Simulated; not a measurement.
A first try at a test of scalar relativity of CGa, using the Python package of the program (0.2.0).

`x2c_cga.py`
```python
"""Scalar relativity in CGa."""

import dft as az
import numpy as np

GEOMETRY = """
Ga    0.00000    0.00000    0.00000
C     0.00000    0.00000    1.91500
"""


def main() -> None:
    geometry = az.Crystal.molecule()
    for line in GEOMETRY.strip().splitlines():
        symbol, *xyz = line.split()
        geometry = geometry.atom(symbol, [float(v) for v in xyz])

    calc = (
        geometry.calculation()
        .functional("pbe0")
        .spin("collinear", total=7)
        .forces()
    )
    # a set contracted for a scalar-relativistic Hamiltonian goes with the relativistic run
    sets = {"none": "cc-pVTZ", "scalar": "cc-pVTZ-DK"}
    found = {kind: calc.basis(gaussian=basis).pseudopotentials(relativity=kind).run(threads=1, pin="off").report for kind, basis in sets.items()}
    for kind, each in found.items():
        dipole = 4.803205 * np.linalg.norm(each["charge_distribution"]["dipole_moment_e_ang"])
        print(f"{kind:7s} E = {each['free_energy_ev']:.4f} eV  dipole {dipole:.3f} D  largest force component {np.abs(each['forces_ev_ang']).max():.4f} eV/A")
    print(f"relativity lowers the total energy by {found['none']['free_energy_ev'] - found['scalar']['free_energy_ev']:.3f} eV")


if __name__ == "__main__":
    main()
```

```console
$ python x2c_cga.py
none    E = -53388.6998 eV  dipole 3.002 D  largest force component 6.9754 eV/A
scalar  E = -53905.6819 eV  dipole 2.935 D  largest force component 6.8772 eV/A
relativity lowers the total energy by 516.982 eV
```

No error stopped it. What is wrong with the input all the same?

The fault: the spin state is higher than the ground state's. Mended:

Script `x2c_cga.py`:
```python
"""Scalar relativity in CGa."""

import dft as az
import numpy as np

GEOMETRY = """
Ga    0.00000    0.00000    0.00000
C     0.00000    0.00000    1.91500
"""


def main() -> None:
    geometry = az.Crystal.molecule()
    for line in GEOMETRY.strip().splitlines():
        symbol, *xyz = line.split()
        geometry = geometry.atom(symbol, [float(v) for v in xyz])

    calc = (
        geometry.calculation()
        .functional("pbe0")
        .spin("collinear", total=3)
        .forces()
    )
    # a set contracted for a scalar-relativistic Hamiltonian goes with the relativistic run
    sets = {"none": "cc-pVTZ", "scalar": "cc-pVTZ-DK"}
    found = {kind: calc.basis(gaussian=basis).pseudopotentials(relativity=kind).run(threads=1, pin="off").report for kind, basis in sets.items()}
    for kind, each in found.items():
        dipole = 4.803205 * np.linalg.norm(each["charge_distribution"]["dipole_moment_e_ang"])
        print(f"{kind:7s} E = {each['free_energy_ev']:.4f} eV  dipole {dipole:.3f} D  largest force component {np.abs(each['forces_ev_ang']).max():.4f} eV/A")
    print(f"relativity lowers the total energy by {found['none']['free_energy_ev'] - found['scalar']['free_energy_ev']:.3f} eV")


if __name__ == "__main__":
    main()
```

After the fix:

```console
$ python x2c_cga.py
none    E = -53402.6911 eV  dipole 1.709 D  largest force component 1.1987 eV/A
scalar  E = -53919.9187 eV  dipole 1.776 D  largest force component 1.1180 eV/A
relativity lowers the total energy by 517.228 eV
```

Total energies depend on the basis set; only differences at equal settings carry meaning. The geometry is a force-field or estimated start, not a minimum of this method. The basis set changes with the Hamiltonian (a set recontracted for scalar relativity), and most of the change in the total lies in the cores. The run takes the species as open-shell (spin multiplicity 4), which needn't be its ground state. The spin state was assumed, and another may lie lower. Wall time of the script: 7.6 s on 1 thread of Arm Neoverse N1, with other jobs on the host, peak memory 0.21 GiB.
